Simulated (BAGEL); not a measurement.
**C4H3P (SMILES CC#CC#P) at HF/3-21G (density fitting with qzvpp-jkfit)**

Aim: the electronic atomisation energy of C4H3P at HF/3-21G (density fitting with qzvpp-jkfit), from 4 runs. 

The results are computed with BAGEL 1.2.2.

19 further runs of the same task are left out: 5 that didn't finish, 14 set aside as unsound or not needed.

## Step 1: Starting point

C4H3P has 8 atoms, charge 0, and is taken as a singlet. As SMILES, `CC#CC#P`. The shape is that of a GFN2-xTB optimisation.

Bond lengths: C1–C2 1.439 Å, C2–C3 1.215 Å, C3–C4 1.338 Å, C4–P5 1.566 Å, C1–H6 1.091 Å, C1–H7 1.091 Å, C1–H8 1.091 Å. Angles: C1–C2–C3 179.6°, C2–C3–C4 179.9°, C3–C4–P5 179.6°, C2–C1–H6 110.1°, C2–C1–H7 110.1°, C2–C1–H8 110.1°, H6–C1–H7 108.8°, H6–C1–H8 108.8°, H7–C1–H8 108.8°.

## Step 2: The energy at HF/3-21G (density fitting with qzvpp-jkfit)

calc.json reads:

```json
{ "bagel": [

{
  "title": "molecule",
  "basis": "3-21g",
  "df_basis": "qzvpp-jkfit",
  "angstrom": true,
  "geometry": [
    { "atom": "C", "xyz": [      -0.377780,      -1.029180,       1.116250 ] },
    { "atom": "C", "xyz": [      -0.035860,      -0.081530,       0.088730 ] },
    { "atom": "C", "xyz": [       0.260920,       0.715600,      -0.778760 ] },
    { "atom": "C", "xyz": [       0.584460,       1.594480,      -1.734130 ] },
    { "atom": "P", "xyz": [       0.968190,       2.630100,      -2.844120 ] },
    { "atom": "H", "xyz": [      -0.596500,      -0.508660,       2.049670 ] },
    { "atom": "H", "xyz": [       0.452790,      -1.716800,       1.282950 ] },
    { "atom": "H", "xyz": [      -1.256210,      -1.604010,       0.819410 ] }
  ]
},

{
  "title": "hf"
},

{
  "title": "print",
  "file": "orbitals.molden",
  "orbitals": true
}

]}
```

Started as:

```sh
$ BAGEL_NUM_THREADS=1 BAGEL calc.json > calc.out
```

The log of the run:

```text
* using 1 threads per process

  ===============================================================
  ===============================================================

  *** Geometry ***

  { "atom" : "C", "xyz" : [     -0.713901,     -1.944868,      2.109407 ] },
  { "atom" : "C", "xyz" : [     -0.067766,     -0.154069,      0.167675 ] },
  { "atom" : "C", "xyz" : [      0.493067,      1.352288,     -1.471643 ] },
  { "atom" : "C", "xyz" : [      1.104469,      3.013131,     -3.277031 ] },
  { "atom" : "P", "xyz" : [      1.829614,      4.970169,     -5.374608 ] },
  { "atom" : "H", "xyz" : [     -1.127222,     -0.961228,      3.873315 ] },
  { "atom" : "H", "xyz" : [      0.855649,     -3.244282,      2.424424 ] },
  { "atom" : "H", "xyz" : [     -2.373893,     -3.031140,      1.548460 ] },

  Number of auxiliary basis functions:      482

  Since a DF basis is specified, we compute 2- and 3-index integrals:
    o Being stored without compression. Storage requirement is 0.012 GB

  Number of basis functions:       55
  Number of electrons      :       42

    * METHOD: MOLECULE                             0.15

  *** RHF ***

  === Nuclear Repulsion ===
   152.7778588867

      * DIIS with orbital gradients will be used.

  === RHF iteration (3-21g) ===
      0       -491.20260531          0.01374547           0.03
      1       -491.25738371          0.00649300           0.03
      2       -491.26553399          0.00442717           0.03
      3       -491.27077113          0.00047590           0.03
      4       -491.27085093          0.00010923           0.03
      5       -491.27085783          0.00005906           0.04
      6       -491.27085893          0.00002205           0.04
      7       -491.27085917          0.00000463           0.03
      8       -491.27085918          0.00000334           0.03
      9       -491.27085918          0.00000114           0.03
     10       -491.27085918          0.00000029           0.03
     11       -491.27085918          0.00000012           0.04
     12       -491.27085918          0.00000006           0.04
     13       -491.27085918          0.00000002           0.03
     14       -491.27085918          0.00000001           0.04
     15       -491.27085918          0.00000001           0.03
     16       -491.27085918          0.00000001           0.03
    * SCF iteration converged.

    * Permanent dipole moment:
           (    0.272359,     0.748822,    -0.814138) a.u.

    * METHOD: HF                                   0.68

    * METHOD: PRINT                                0.01

  ===============================================================
```

Wall time 1.1 s (1 thread of Intel Xeon Platinum 8488C (Sapphire Rapids), shared host).

## Step 3: The C atom at the same level

job.json reads:

```json
{ "bagel" : [

{
  "title" : "molecule",
  "basis" : "3-21g",
  "df_basis" : "qzvpp-jkfit",
  "angstrom" : true,
  "geometry" : [
    { "atom" : "C", "xyz" : [    0.000000,    0.000000,    0.000000 ] }
  ]
},
{
  "title" : "uhf",
  "nopen" : 2
},
{
  "title" : "print",
  "file" : "orbitals.molden",
  "orbitals" : true
}

]}
```

Run the same way, it converges to -37.48108 Eh (log not shown).

## Step 4: The H atom

calc.json reads:

```json
{ "bagel" : [

{
  "title" : "molecule",
  "basis" : "3-21g",
  "df_basis" : "qzvpp-jkfit",
  "angstrom" : true,
  "geometry" : [
    { "atom" : "H", "xyz" : [       0.000000,       0.000000,       0.000000 ] }
  ]
},

{ "title" : "uhf", "nopen" : 1 },

{ "title" : "print", "file" : "orbitals.molden", "orbitals" : true }

]}
```

Run the same way, it converges to -0.49620 Eh (log not shown).

## Step 5: The P atom, same level

job.json reads:

```json
{ "bagel" : [

{
  "title" : "molecule",
  "basis" : "3-21g",
  "df_basis" : "qzvpp-jkfit",
  "angstrom" : true,
  "geometry" : [
    { "atom" : "P", "xyz" : [    0.000000,    0.000000,    0.000000 ] }
  ]
},
{ "title" : "uhf", "nopen" : 3 },
{ "title" : "print", "file" : "orbitals.molden", "orbitals" : true }

]}
```

Run the same way, it converges to -339.00010 Eh (log not shown).

## Step 6: Summary of results

Level: HF/3-21G (density fitting with qzvpp-jkfit).

| quantity | value |
| --- | --- |
| molecule: total energy | -491.27086 Eh |
| molecule: dipole moment | 2.90 D |
| molecule: HOMO energy | -8.98 eV |
| molecule: LUMO energy | 1.61 eV |
| molecule: HOMO–LUMO gap | 10.59 eV |
| C atom: total energy | -37.48108 Eh |
| C atom: dipole moment | 0.00 D |
| C atom: ⟨S²⟩ | 2.001 |
| H atom: total energy | -0.49620 Eh |
| H atom: dipole moment | 0.00 D |
| H atom: ⟨S²⟩ | 0.750 |
| P atom: total energy | -339.00010 Eh |
| P atom: dipole moment | 0.00 D |
| P atom: ⟨S²⟩ | 3.750 |
| electronic atomisation energy | 23.343 eV |

**Reading.** Taking the molecule apart into free atoms costs 23.34 eV (538 kcal/mol), before zero-point energy and without spin-orbit coupling. Hartree–Fock lacks the correlation of the bonding pairs, which as a rule makes this value much too low; in minimal bases other errors can mask that. The basis has no polarisation functions, which makes bonds too weak.
